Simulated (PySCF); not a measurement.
# One shape, several levels: doublet [H2]−

Aim: a comparison of 6 runs (U-wB97X/aug-cc-pVTZ, UBLYP/aug-cc-pVTZ, UPBE0/aug-cc-pVTZ, USVWN5/aug-cc-pVTZ, USCS-MP2/aug-cc-pVTZ, UCCSDT/aug-cc-pVTZ) of doublet [H2]−. The job is set up through a Python script.

The calculation is run with PySCF 2.14.0.

3 further runs of the same task are left out: 3 set aside as unsound or not needed.

## (1) The molecule

[H2]− has 2 atoms, charge -1, and is taken as a doublet. SMILES of the parent species: `[H][H]`. The shape is that of a PBE0-D4/def2-TZVP optimisation. That shape belongs to the parent species and isn't relaxed for this state.

Bond lengths: H1–H2 0.746 Å.

## (2) The energy at U-wB97X/aug-cc-pVTZ (run 1)

The input, calc.py:

```python
from pyscf import gto, dft

mol = gto.M(
    atom='''
H      0.603390    -0.187461     0.312750
H     -0.603390     0.187461    -0.312750
''',
    charge=-1,
    basis='aug-cc-pvtz',
    spin=1,
    max_memory=1860,
    verbose=3,
    unit='bohr',
)

myscf = dft.UKS(mol, xc='wb97x')
myscf.grids.level = 5
myscf.conv_tol = 1e-10
myscf.kernel()
if not myscf.converged:
    myscf = myscf.newton().run(myscf.mo_coeff, myscf.mo_occ)

etot = myscf.e_tot
print('Final energy', etot)
```

On the command line:

```sh
$ OMP_NUM_THREADS=1 python calc.py
```

The program printed:

```text
WARN: HOMO 0.0550597282056934 >= LUMO 0.0550597282056943

converged SCF energy = -1.12344427089952  <S^2> = 0.75069473  2S+1 = 2.0006946
Final energy -1.1234442708995236
```

Run time: 2.5 s. Hardware: 1 thread of Arm Neoverse V1, shared host; peak memory 0.21 GiB.

## (3) A single-point energy at UBLYP/aug-cc-pVTZ (run 2)

The input, run.py:

```python
from pyscf import gto, dft

mol = gto.M(
    atom=[
    ('H', (0.319300, -0.099200, 0.165500)),
    ('H', (-0.319300, 0.099200, -0.165500)),
],
    spin=1,
    max_memory=1860,
    charge=-1,
    basis='aug-cc-pvtz',
    verbose=4,
)

mf = dft.UKS(mol)
mf.xc = 'blyp'
mf.grids.level = 5
mf.conv_tol = 1e-10
mf.kernel()
if not mf.converged:
    mf = mf.newton().run(mf.mo_coeff, mf.mo_occ)

etot = mf.e_tot
print('E = %.10f Eh' % etot)
```

On the command line:

```sh
$ OMP_NUM_THREADS=1 python run.py
```

The program printed:

```text
PySCF version 2.14.0

[INPUT] num. atoms = 2
[INPUT] num. electrons = 3
[INPUT] charge = -1
[INPUT] spin (= nelec alpha-beta = 2S) = 1
[INPUT] symmetry False subgroup None
[INPUT] Mole.unit = angstrom
[INPUT] Symbol           X                Y                Z      unit          X                Y                Z       unit  Magmom
[INPUT]  1 H      0.319300000000  -0.099200000000   0.165500000000 AA    0.603389551574  -0.187460831557   0.312749673616 Bohr   0.0
[INPUT]  2 H     -0.319300000000   0.099200000000  -0.165500000000 AA   -0.603389551574   0.187460831557  -0.312749673616 Bohr   0.0

nuclear repulsion = 0.709214241353574
number of shells = 18
number of NR pGTOs = 50
number of NR cGTOs = 46
basis = aug-cc-pvtz
ecp = {}

[... 36 lines left out ...]
WARN: HOMO -0.00501426002149685 >= LUMO -0.00501426002149641
[... 34 lines left out ...]
converged SCF energy = -1.12921799211831  <S^2> = 0.75004947  2S+1 = 2.0000495
E = -1.1292179921 Eh
```

Run time: 2 s. Hardware: 1 thread of Arm Neoverse V1, shared host; peak memory 0.21 GiB.

Runs 3 to 5 aren't shown in full; the table further down has their settings and results.

## (4) A single-point energy at UCCSDT/aug-cc-pVTZ (run 6)

The input, run.py:

```python
from pyscf import gto, scf, cc

mol = gto.Mole()
mol.atom = 'H 0.319300 -0.099200 0.165500; H -0.319300 0.099200 -0.165500'
mol.spin = 1
mol.charge = -1
mol.max_memory = 1860
mol.basis = 'aug-cc-pvtz'
mol.verbose = 4
mol.build()

hf = scf.UHF(mol)
hf.conv_tol = 1e-10
hf.kernel()
if not hf.converged:
    hf = hf.newton().run(hf.mo_coeff, hf.mo_occ)

mycc = cc.CCSDT(hf)
mycc.kernel()
e_tot = mycc.e_tot
print('Final energy', e_tot)
```

On the command line:

```sh
$ OMP_NUM_THREADS=1 python run.py
```

The program printed:

```text
PySCF version 2.14.0

[INPUT] num. atoms = 2
[INPUT] num. electrons = 3
[INPUT] charge = -1
[INPUT] spin (= nelec alpha-beta = 2S) = 1
[INPUT] symmetry False subgroup None
[INPUT] Mole.unit = angstrom
[INPUT] Symbol           X                Y                Z      unit          X                Y                Z       unit  Magmom
[INPUT]  1 H      0.319300000000  -0.099200000000   0.165500000000 AA    0.603389551574  -0.187460831557   0.312749673616 Bohr   0.0
[INPUT]  2 H     -0.319300000000   0.099200000000  -0.165500000000 AA   -0.603389551574   0.187460831557  -0.312749673616 Bohr   0.0

nuclear repulsion = 0.709214241353574
number of shells = 18
number of NR pGTOs = 50
number of NR cGTOs = 46
basis = aug-cc-pvtz
ecp = {}

[... 53 lines left out ...]
converged SCF energy = -1.08060815221397  <S^2> = 0.75028987  2S+1 = 2.0002898
[... 16 lines left out ...]
WARN: A large `blksize_v_aaa` is being used, which may cause large memory consumption
[... 3 lines left out ...]
WARN: A large `blksize_v_aab` is being used, which may cause large memory consumption
[... 3 lines left out ...]
Approximate memory usage estimate
    T3 memory                 333 KB
    R3 memory                 333 KB
Init t2, MP2 energy = -0.0339148006889924
Init E_corr(UCCSDT) = -0.0339148006890046
cycle =  1  E_corr(UCCSDT) = -0.039437859077  dE = -5.523058387897e-03  norm(d tamps) = 3.34278398e-02
cycle =  2  E_corr(UCCSDT) = -0.041204055686  dE = -1.766196608975e-03  norm(d tamps) = 1.42193673e-02
cycle =  3  E_corr(UCCSDT) = -0.042301651879  dE = -1.097596193100e-03  norm(d tamps) = 7.12672357e-03
cycle =  4  E_corr(UCCSDT) = -0.042210361110  dE =  9.129076869517e-05  norm(d tamps) = 1.64992424e-03
cycle =  5  E_corr(UCCSDT) = -0.042203602904  dE =  6.758206387701e-06  norm(d tamps) = 4.14683694e-04
cycle =  6  E_corr(UCCSDT) = -0.042205460022  dE = -1.857118256759e-06  norm(d tamps) = 1.03065360e-04
cycle =  7  E_corr(UCCSDT) = -0.042205688464  dE = -2.284418306533e-07  norm(d tamps) = 2.17880658e-05
cycle =  8  E_corr(UCCSDT) = -0.042205750928  dE = -6.246362135170e-08  norm(d tamps) = 6.42067467e-06
cycle =  9  E_corr(UCCSDT) = -0.042205784318  dE = -3.338990759577e-08  norm(d tamps) = 2.11337425e-06
cycle = 10  E_corr(UCCSDT) = -0.042205763884  dE =  2.043399695284e-08  norm(d tamps) = 5.14170009e-07
UCCSDT converged
E(UCCSDT) = -1.122813916097484   E_corr = -0.04220576388351324
E_corr(same-spin) = -0.00151401973013447
E_corr(oppo-spin) = -0.0406917441533788
Final energy -1.1228139160974842
```

It took 9.6 s on 1 thread of Arm Neoverse V1, shared host; peak memory 0.5 GiB.

## (5) All runs side by side

```tsv
run	level	integration grid	frozen core orbitals	energy (Eh)	HOMO energy (eV)	LUMO energy (eV)	⟨S²⟩	wall time
1	U-wB97X/aug-cc-pVTZ	5	–	-1.123444	1.29	4.22	0.751	2.5 s
2	UBLYP/aug-cc-pVTZ	5	–	-1.129218	2.45	2.95	0.750	2 s
3	UPBE0/aug-cc-pVTZ	5	–	-1.129289	2.01	3.03	0.750	2 s
4	USVWN5/aug-cc-pVTZ	5	–	-1.097770	2.38	2.77	0.750	1.6 s
5	USCS-MP2/aug-cc-pVTZ	–	0	-1.120404	1.42	4.26	0.750	0.91 s
6	UCCSDT/aug-cc-pVTZ	–	0	-1.122814	1.42	4.26	0.750	9.6 s
```

## (6) Summary of results

| quantity | value |
| --- | --- |
| run 6: total energy | -1.12281 Eh |
| run 6: HOMO energy (Hartree–Fock orbitals) (highest over α and β) | 1.42 eV |
| run 6: LUMO energy (Hartree–Fock orbitals) (lowest over α and β) | 4.26 eV |
| run 6: correlation energy | -42.2 mEh |
| run 6: ⟨S²⟩ of the reference determinant | 0.750 |
| run 6: T1 diagnostic | 0.014 |

**Reading.** Totals of different functionals can't be ranked against each other. In runs 1, 2, 3, 4, 5, 6 the HOMO lies above zero, so the outermost electron may be held by the basis alone. All runs together took 19 s, the longest 9.6 s.
